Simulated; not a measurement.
# SrCa2Si6: one candidate structure, part 3 of 3

Where does SrCa2Si6 go from the start given, Sc6FeSb2 type (P-62m, No. 189)?

DFT PBEsol, scalar-relativistic, plane waves, PAW. Earlier steps stand in the parts before.

## 4. Relaxing cell and atoms (candidate A)

Contents of input.yaml:

```yaml
crystal:
  lattice:
    - [8.4275879547, 0.0, 0.0]
    - [-4.2137939773, 7.2985052614, 0.0]
    - [0.0, 0.0, 3.8659027614]
  atoms:
    - { symbol: Sr, position: [0.0, 0.0, 0.5] }
    - { symbol: Ca, position: [0.3333333333, 0.6666666667, 0.0] }
    - { symbol: Ca, position: [0.6666666667, 0.3333333333, 0.0] }
    - { symbol: Si, position: [0.2735345628, 0.0, 0.0] }
    - { symbol: Si, position: [0.7264654372, 0.7264654372, 0.0] }
    - { symbol: Si, position: [0.0, 0.2735345628, 0.0] }
    - { symbol: Si, position: [0.4250713726, 0.0, 0.5] }
    - { symbol: Si, position: [0.5749286274, 0.5749286274, 0.5] }
    - { symbol: Si, position: [0.0, 0.4250713726, 0.5] }
basis:
  ecutwfc: 420
kpoints:
  mp_grid: { grid: [6, 6, 10] }
hamiltonian:
  xc: pbesol
scf:
  occupations: { method: gaussian, width: 0.1 }
output:
  forces: true
  stress: true
  eigenvalues: true
relax:
  adjacent_minimum: "off"
  f_tol: 0.01
  max_steps: 80
  cell: { stress_tol: 0.05 }
```

The run is started by

```console
$ dft run input.yaml --threads 1 --pin off --max-ram 2560MiB --backend cpu --events-out ev --progress --plain --runs-dir out
```

The log of the run:

```text
Warning: RAYON_NUM_THREADS=1 ignored (pool sized by the plan → 1); use --threads N
Engine: dft, aarch64-unknown-linux-gnu
Pseudopotentials: kind: paw
Pseudopotential: Sr, paw, valence charge 10, recommended cutoff 420 eV (normal), Sr.paw
Pseudopotential: Ca, paw, valence charge 10, recommended cutoff 420 eV (normal), Ca.paw
Pseudopotential: Si, paw, valence charge 4, recommended cutoff 420 eV (normal), Si.paw
Functional definition: PBEsol
  exchange = pbesol_x
  correlation = pbesol_c
Crystal: 9 atoms, lattice volume = 237.787 Å³
Basis set: ecut = 420 eV, 4663 PW (Γ), exchange–correlation on 120×120×54 points (8 copies of the dense FFT grid, shifted against one another)
Bands: 36, of which v1, the nominal top of the filled ones, is band 27 counted from 1 (26 counted from 0)
Symmetry: 12 space group operations
Space group: P-62m (ITA 189), of the structure as read, at distance tolerance 6.2e-5 Å
k-points: 42 of 360 (time reversal used)
Non-local potential: Sr, projectors of the file, l = 0: 3, l = 1: 2, l = 2: 2
Non-local potential: Ca, projectors of the file, l = 0: 3, l = 1: 2, l = 2: 2
Non-local potential: Si, projectors of the file, l = 0: 2, l = 1: 2, l = 2: 2
PAW form: soft (Blöchl's): semilocal exchange-correlation on the pseudo side does not see the compensation charge
PAW frozen core: Sr, regenerated for the run's functional, and the local potential with it (the file was generated under x = pbe(κ = 0.804, μ = 0.2195149727645171), c = pbe(β = 0.06672455060314922))
PAW frozen core: Ca, regenerated for the run's functional, and the local potential with it (the file was generated under x = pbe(κ = 0.804, μ = 0.2195149727645171), c = pbe(β = 0.06672455060314922))
PAW frozen core: Si, regenerated for the run's functional, and the local potential with it (the file was generated under x = pbe(κ = 0.804, μ = 0.2195149727645171), c = pbe(β = 0.06672455060314922))
PAW one-centre angular grid: Sr, 110 points (default); XC on 64 Gauss nodes
PAW one-centre angular grid: Ca, 110 points (default); XC on 64 Gauss nodes
PAW one-centre angular grid: Si, 110 points (default); XC on 64 Gauss nodes
Initial density: superposition of atomic densities (neutral atoms: chi_scale 0, normalization atom), corrected by the library's trained network
Initial wavefunctions: pseudopotential atomic-orbital guess
Functional: x = pbesol(κ = 0.804, μ = 0.12345679012345678), c = pbesol(β = 0.046)
SCF iter   1: F=—  HF=-10808.861723 eV  |F-HF|=—  |Δ(HF+E_count)|=         —  Δρ=4.04e-3  dr2=4.19e-2  ethr=1.77e-3  ⟨swp⟩=11.5  Hψ=8923  notcnv=0  defer=1
preconditioner: auto → Kerker (q_TF=auto, 2.131 Å⁻¹)  [metal: Δε(μ)=0.022 eV  Ē_g=6.017 eV  σ=0.100 eV  W_gap=0.12  n_scr=32 (ndim 8)  ℏωp=13.2 eV  f_vac=0.000  D(μ)=5.19/eV (n_scr^D=32)]
SCF iter   2: F=—  HF=-10808.857721 eV  |F-HF|=—  |Δ(HF+E_count)|=   4.00e-3  Δρ=2.41e-3  dr2=1.64e-2  ethr=7.76e-5  ⟨swp⟩=2.0  Hψ=2313  notcnv=0  defer=3
SCF iter   3: F=—  HF=-10808.853974 eV  |F-HF|=—  |Δ(HF+E_count)|=   3.75e-3  Δρ=3.39e-4  dr2=4.28e-4  ethr=3.04e-5  ⟨swp⟩=2.5  Hψ=2229  notcnv=0  defer=3
SCF iter   4: F=—  HF=-10808.853984 eV  |F-HF|=—  |Δ(HF+E_count)|=   1.04e-5  Δρ=1.22e-4  dr2=7.97e-5  ethr=7.92e-7  ⟨swp⟩=2.4  Hψ=2051  notcnv=0  defer=3
SCF iter   5: F=—  HF=-10808.853918 eV  |F-HF|=—  |Δ(HF+E_count)|=   6.60e-5  Δρ=3.69e-5  dr2=8.94e-6  ethr=1.48e-7  ⟨swp⟩=2.7  Hψ=2072  notcnv=0  defer=3
SCF iter   6: F=—  HF=-10808.853920 eV  |F-HF|=—  |Δ(HF+E_count)|=   1.32e-6  Δρ=1.08e-5  dr2=8.48e-7  ethr=1.65e-8  ⟨swp⟩=2.4  Hψ=2028  notcnv=0  defer=3
SCF iter   7: F=-10808.853920 eV  HF=-10808.853920 eV  |F-HF|=5.41e-9  |Δ(HF+E_count)|=   9.54e-8  Δρ=3.07e-6  dr2=5.10e-8  ethr=1.85e-10  ⟨swp⟩=12.4  Hψ=8258  notcnv=0
SCF 1 converged in 7 iterations: F = -10808.853920 eV  dr2 = 5.10e-8
relax step   1: F+E_penalty+E_count = -10808.85391991 eV  Δ(F+E_penalty+E_count) = +0.000e0 eV  max|allowed force component| = 5.418e-2 eV/Å  Δτ_max = 0.0000 Å  P = -0.009 GPa  Ω = 237.787 Å³  (7 SCF iters, dr2 threshold 1.00e-7 eV, accepted)
Crystal: 9 atoms, lattice volume = 238.405 Å³
Basis set: ecut = 420 eV, 4687 PW (Γ), exchange–correlation on 120×120×54 points (8 copies of the dense FFT grid, shifted against one another)
Initial density: handed on by an earlier stage of this run
Initial wavefunctions: those handed on with the density
iter 1 solved again at ethr=1.03e-5 eV; its pass at ethr=3.10e-3 eV (dr2=5.59e-3 eV) is discarded
SCF iter   1: F=—  HF=-10808.858083 eV  |F-HF|=—  |Δ(HF+E_count)|=         —  Δρ=9.30e-4  dr2=5.87e-3  ethr=1.03e-5  ⟨swp⟩=2.7  Hψ=7923  notcnv=0
preconditioner: auto → Kerker (q_TF=auto, 2.130 Å⁻¹)  [metal: Δε(μ)=0.011 eV  Ē_g=6.030 eV  σ=0.100 eV  W_gap=0.06  n_scr=32 (ndim 8)  ℏωp=13.2 eV  f_vac=0.000  D(μ)=5.34/eV (n_scr^D=32)]
SCF iter   2: F=—  HF=-10808.857394 eV  |F-HF|=—  |Δ(HF+E_count)|=   6.89e-4  Δρ=5.36e-4  dr2=2.03e-3  ethr=1.03e-5  ⟨swp⟩=1.0  Hψ=1512  notcnv=0
SCF iter   3: F=—  HF=-10808.856964 eV  |F-HF|=—  |Δ(HF+E_count)|=   4.29e-4  Δρ=9.21e-5  dr2=1.07e-4  ethr=3.76e-6  ⟨swp⟩=2.1  Hψ=1769  notcnv=0
SCF iter   4: F=—  HF=-10808.856855 eV  |F-HF|=—  |Δ(HF+E_count)|=   1.10e-4  Δρ=3.97e-5  dr2=8.75e-6  ethr=1.98e-7  ⟨swp⟩=2.0  Hψ=1861  notcnv=0
SCF iter   5: F=—  HF=-10808.856853 eV  |F-HF|=—  |Δ(HF+E_count)|=   1.31e-6  Δρ=1.22e-5  dr2=6.92e-7  ethr=1.62e-8  ⟨swp⟩=2.0  Hψ=2264  notcnv=0
SCF iter   6: F=-10808.856854 eV  HF=-10808.856853 eV  |F-HF|=2.29e-8  |Δ(HF+E_count)|=   4.37e-8  Δρ=3.40e-6  dr2=5.31e-8  ethr=3.97e-10  ⟨swp⟩=9.0  Hψ=7321  notcnv=0
SCF 2 converged in 6 iterations: F = -10808.856854 eV  dr2 = 5.31e-8
relax step   2: F+E_penalty+E_count = -10808.85685350 eV  Δ(F+E_penalty+E_count) = -2.934e-3 eV  max|allowed force component| = 2.248e-2 eV/Å  Δτ_max = 0.0217 Å  P = -0.007 GPa  Ω = 238.405 Å³  energy of the carried Pulay correction = -5.551e-5 eV  (6 SCF iters, dr2 threshold 2.14e-7 eV, accepted)
Crystal: 9 atoms, lattice volume = 238.644 Å³
iter 1 solved again at ethr=3.63e-8 eV; its pass at ethr=3.10e-3 eV (dr2=1.96e-5 eV) is discarded
SCF iter   1: F=—  HF=-10808.856951 eV  |F-HF|=—  |Δ(HF+E_count)|=         —  Δρ=6.96e-5  dr2=2.26e-5  ethr=3.63e-8  ⟨swp⟩=2.3  Hψ=7740  notcnv=0
preconditioner: auto → Kerker (q_TF=auto, 2.130 Å⁻¹)  [metal: Δε(μ)=0.013 eV  Ē_g=6.028 eV  σ=0.100 eV  W_gap=0.07  n_scr=32 (ndim 8)  ℏωp=13.2 eV  f_vac=0.000  D(μ)=5.32/eV (n_scr^D=32)]
SCF iter   2: F=—  HF=-10808.856952 eV  |F-HF|=—  |Δ(HF+E_count)|=   8.11e-7  Δρ=3.98e-5  dr2=7.69e-6  ethr=3.63e-8  ⟨swp⟩=1.4  Hψ=1561  notcnv=0
SCF iter   3: F=—  HF=-10808.856950 eV  |F-HF|=—  |Δ(HF+E_count)|=   2.23e-6  Δρ=6.49e-6  dr2=2.62e-7  ethr=1.42e-8  ⟨swp⟩=2.0  Hψ=1971  notcnv=0
SCF iter   4: F=-10808.856950 eV  HF=-10808.856950 eV  |F-HF|=1.70e-9  |Δ(HF+E_count)|=   2.31e-8  Δρ=2.26e-6  dr2=3.00e-8  ethr=5.85e-11  ⟨swp⟩=7.5  Hψ=7263  notcnv=0
SCF 3 converged in 4 iterations: F = -10808.856950 eV  dr2 = 3.00e-8
relax step   3: F+E_penalty+E_count = -10808.85695000 eV  Δ(F+E_penalty+E_count) = -9.650e-5 eV  max|allowed force component| = 5.396e-3 eV/Å  Δτ_max = 0.0022 Å  P = -0.021 GPa  Ω = 238.644 Å³  energy of the carried Pulay correction = -7.692e-5 eV  (4 SCF iters, dr2 threshold 3.16e-8 eV, accepted)
Initial wavefunctions: pseudopotential atomic-orbital guess (no wavefunctions were taken with the density)
iter 1 solved again at ethr=1.44e-6 eV; its pass at ethr=3.10e-3 eV (dr2=7.76e-4 eV) is discarded
SCF iter   1: F=—  HF=-10808.857110 eV  |F-HF|=—  |Δ(HF+E_count)|=         —  Δρ=5.96e-6  dr2=5.86e-8  ethr=1.44e-6  ⟨swp⟩=3.0  Hψ=12675  notcnv=0
eigensolver tolerance schedule: the retry pair's looser diagonalisation over-reported the residual by 13247.93 of it (diagonalisation noise at an unbounded share of the residual, at the tolerance the schedule requests for it); recorded, not acted on — ethr = c·dr2/N_el stays at c = 1.0e-1
preconditioner: auto → Kerker (q_TF=auto, 2.130 Å⁻¹)  [metal: Δε(μ)=0.012 eV  Ē_g=6.028 eV  σ=0.100 eV  W_gap=0.07  n_scr=32 (ndim 8)  ℏωp=13.2 eV  f_vac=0.000  D(μ)=5.33/eV (n_scr^D=32)]
SCF iter   2: F=—  HF=-10808.857023 eV  |F-HF|=—  |Δ(HF+E_count)|=   8.62e-5  Δρ=3.31e-6  dr2=2.00e-8  ethr=1.08e-10  ⟨swp⟩=3.9  Hψ=4185  notcnv=0
SCF iter   3: F=—  HF=-10808.857024 eV  |F-HF|=—  |Δ(HF+E_count)|=   2.89e-8  Δρ=1.78e-6  dr2=9.76e-9  ethr=3.70e-11  ⟨swp⟩=1.0  Hψ=1512  notcnv=0
SCF iter   4: F=—  HF=-10808.857024 eV  |F-HF|=—  |Δ(HF+E_count)|=   8.75e-9  Δρ=6.57e-7  dr2=1.05e-9  ethr=1.81e-11  ⟨swp⟩=2.0  Hψ=2517  notcnv=0
SCF iter   5: F=—  HF=-10808.857024 eV  |F-HF|=—  |Δ(HF+E_count)|=  2.75e-10  Δρ=4.26e-7  dr2=2.67e-10  ethr=1.94e-12  ⟨swp⟩=2.4  Hψ=2035  notcnv=0
SCF iter   6: F=-10808.857024 eV  HF=-10808.857024 eV  |F-HF|=2.73e-11  |Δ(HF+E_count)|=  5.82e-11  Δρ=1.85e-7  dr2=4.68e-11  ethr=1.00e-12  ⟨swp⟩=7.5  Hψ=6466  notcnv=0
SCF 4 converged in 6 iterations: F = -10808.857024 eV  dr2 = 4.68e-11
relax step   4: F+E_penalty+E_count = -10808.85702352 eV  Δ(F+E_penalty+E_count) = -7.352e-5 eV  max|allowed force component| = 5.412e-3 eV/Å  Δτ_max = 0.0000 Å  P = -0.021 GPa  Ω = 238.644 Å³  stress off target by 4.66e-2 GPa  SCF on the basis re-selected at this cell (its energy is not comparable with the rows above)  (6 SCF iters)
basis re-selected at this cell: Δ(F+E_penalty+E_count) = -7.352e-5 eV, ΔP = +0.000 GPa vs the last step (what re-selecting the basis moved, of the pressure what is left beyond the Pulay correction that the steps carried, after the strain that the cell walked since its last selection, with what the two solves' SCF thresholds leave and, on support functions, any second-order correction that the steps lacked; it is no measure of the basis error at this ecutwfc). This SCF's stress stands 4.66e-2 GPa from its target on what of the cell is left free (relax.cell.stress_tol is 5.00e-2 GPa) and its largest allowed force component is 5.41e-3 eV/Å (relax.f_tol is 1.00e-2 eV/Å): within both
SCF converged after 6 iterations
Free energy (F): -10808.857024 eV
Harris-Foulkes:  -10808.857024 eV  (|F-HF|=2.73e-11)
Internal energy: -10808.830395 eV  (E = F + TS)
E sigma→0 (E₀):  -10808.843709 eV
Entropy (-TS):   -0.026629 eV (-2.959 meV/atom)
Fermi energy:    5.528562 eV
--- Per-component energies (eV) ---
  E_band       = -415.458916
  E_kinetic    = 1036.395751
  E_local      = -2699.458704  (includes V_loc(G=0)·N_el)
  E_nonlocal   = 489.866333
  E_hartree    = 860.442421
  E_xc         = -768.257723
  E_vxc        = -778.759708  (∫ρ·V_xc dr)
  E_paw        = -7310.105934  (= ΣΔE_a)
  E_vpaw       = -184.387590  (= ΣTr[D̂ρ^β])
  E_aug_tail   = 0.000026  (compensation charges beyond the density's cutoff)
  E_ewald      = -2418.273863
  E_core_change = 0.561300  (= ΣΔE_core)
  E_smearing   = -0.026629  (= −TS)
  E_closure    = 0.000000  (closes the sum)
  Σ components = -10808.857024   (vs F -10808.857024, Δ=0.00e0)
--- Forces (eV/Å), atoms counted from 1 ---
  atom   1  Sr     0.00000000    -0.00000000     0.00000000
  atom   2  Ca    -0.00000000    -0.00000000     0.00000000
  atom   3  Ca    -0.00000000     0.00000000     0.00000000
  atom   4  Si     0.00277924    -0.00000000     0.00000000
  atom   5  Si    -0.00138962    -0.00240689     0.00000000
  atom   6  Si    -0.00138962     0.00240689     0.00000000
  atom   7  Si    -0.00541204     0.00000000     0.00000000
  atom   8  Si     0.00270602     0.00468696     0.00000000
  atom   9  Si     0.00270602    -0.00468696     0.00000000
  max |Σ_I F_I| component: 2.95e-17 eV/Å
--- Stress (GPa, compression-positive) ---
       -0.007637       0.000000       0.000000
        0.000000      -0.007637       0.000000
        0.000000       0.000000      -0.046569
  P = ⅓ Tr σ = -0.0206 GPa (-0.206 kbar)
--- Band table (eV; the first three rows and the last of 42) ---
  k-point 0: bands = ["-35.1935", "-35.1931", "-29.1334", "-16.3265", "-16.3265", "-16.3158", "-16.3158", "-16.2500", "-16.2487", "-11.3498", "-11.3498", "-11.0435", "-4.5836", "-4.0655", "-4.0655", "0.7609", "1.4180", "1.4180", "1.9258", "3.3120", "3.3120", "3.6928", "3.6928", "3.7700", "4.3008", "6.0980", "6.3953", "6.3953", "6.6604", "6.7510", "6.7510", "7.3093", "7.3093", "8.0080", "8.3471", "8.3471"]
  k-point 1: bands = ["-35.1929", "-35.1925", "-29.1314", "-16.3252", "-16.3252", "-16.3147", "-16.3147", "-16.2595", "-16.2580", "-11.3437", "-11.3437", "-11.0813", "-4.4831", "-3.9790", "-3.9790", "0.7979", "1.3523", "1.3523", "2.0328", "3.0728", "3.1183", "3.1183", "3.4532", "3.4532", "4.4318", "6.1971", "6.1971", "6.6442", "6.7759", "6.7810", "6.7810", "7.8072", "7.8072", "8.0815", "8.2762", "8.2762"]
  k-point 2: bands = ["-35.1914", "-35.1910", "-29.1261", "-16.3217", "-16.3217", "-16.3119", "-16.3119", "-16.2843", "-16.2822", "-11.3279", "-11.3279", "-11.1783", "-4.1849", "-3.7196", "-3.7196", "0.6461", "0.9172", "0.9172", "2.2890", "2.3467", "2.5741", "2.5741", "3.6548", "3.6548", "4.6424", "5.5292", "5.5292", "6.4961", "6.6794", "6.6794", "7.7688", "7.8876", "7.8876", "8.0491", "9.0379", "9.0379"]
  k-point 41: bands = ["-35.1872", "-35.1872", "-29.1121", "-16.3467", "-16.3467", "-16.3135", "-16.3085", "-16.3085", "-16.3035", "-11.4195", "-11.2860", "-11.2860", "-2.1194", "-2.1194", "-1.9914", "-1.9700", "-1.9700", "-1.9259", "3.2709", "3.3262", "3.3262", "3.4824", "3.6898", "3.6898", "4.7421", "4.7421", "4.7723", "4.7723", "4.8567", "5.5169", "7.9233", "8.1921", "8.1921", "8.4887", "8.7927", "8.7927"]
--- Relaxed structure (3 steps of the walk, 3 accepted, 1 SCFs on fresh bases) ---
  F+E_penalty+E_count = -10808.85702352 eV   max|allowed force component| = 5.412e-3 eV/Å   (the final SCF, on the basis selected at the relaxed cell)
  cell:  # Å, volume = 238.6437 Å³
    - [8.456409231467662, -2.8966294947699905e-11, 0.0]
    - [-4.228204615708744, 7.323465219262719, 0.0]
    - [0.0, 0.0, 3.8534287738548882]
  atoms:
    - { symbol: Sr, position: [-2.1220393484987117e-20, 3.3011391712705893e-21, 0.5] }
    - { symbol: Ca, position: [0.33333333333333326, 0.6666666666666666, 0.0] }
    - { symbol: Ca, position: [0.6666666666666666, 0.3333333333333333, 0.0] }
    - { symbol: Si, position: [0.2760156978188779, 3.1842566076750636e-21, 0.0] }
    - { symbol: Si, position: [0.7239843021811219, 0.723984302181122, 0.0] }
    - { symbol: Si, position: [2.7755575615628914e-17, 0.276015697818878, 0.0] }
    - { symbol: Si, position: [0.4273850553335569, 7.016505242058519e-20, 0.5] }
    - { symbol: Si, position: [0.572614944666443, 0.5726149446664431, 0.5] }
    - { symbol: Si, position: [0.0, 0.427385055333557, 0.5] }
```

It took 2.8 min on 1 thread of Arm Neoverse V1, shared host; peak memory 0.6 GiB.

Relaxation path:

```
step  E - E(step 1) (eV/cell)  largest force component (eV/Å)  pressure (GPa)  volume (Å³)
   1                   0.0000                          0.0542           -0.01       237.79
   2                  -0.0029                          0.0225           -0.01       238.40
   3                  -0.0030                          0.0054           -0.02       238.64
   4                  -0.0031                          0.0054           -0.02       238.64
```

Step 1 is the start. Step 4 repeats the geometry before it on a plane-wave basis chosen anew for that cell, so its energy need not be comparable with the rows above.

|  | before | after | change |
| --- | --- | --- | --- |
| a (Å) | 8.428 | 8.456 | +0.3 % |
| b (Å) | 8.428 | 8.456 | +0.3 % |
| c (Å) | 3.866 | 3.853 | -0.3 % |
| volume (Å³/atom) | 26.42 | 26.52 | +0.4 % |
| shortest distance (Å) | 2.317 | 2.313 | -0.2 % |
| space group (0.01 Å) | P-62m | P-62m | same |

The run keeps the 12 symmetry operations of the start, so it could not have lowered the symmetry.

## 5. What came out

The summary covers parts 1 to 3.

Formation energies count from the elements, computed with the same settings in runs not shown here.

Rows marked E are candidates relaxed earlier by the same steps.

```
candidate                           start  space group at the end  atoms  volume (Å³/atom)  energy above the lowest (meV/atom)  gap on the mesh (eV)  formation energy (eV/atom)
       E1    K2ReF6 type (P-3m1, No. 164)                   P-3m1      9             21.10                                 0.0                  0.00                      -0.220
        A  Sc6FeSb2 type (P-62m, No. 189)                   P-62m      9             26.52                               196.3                  0.00                      -0.024
```

**Reading.** E1 (P-3m1) is lowest, 196 meV/atom under A. Other structures, not tried here, may lie lower. With -0.22 eV/atom the lowest lies under the elements, which doesn't yet make it stable against other compounds of them.
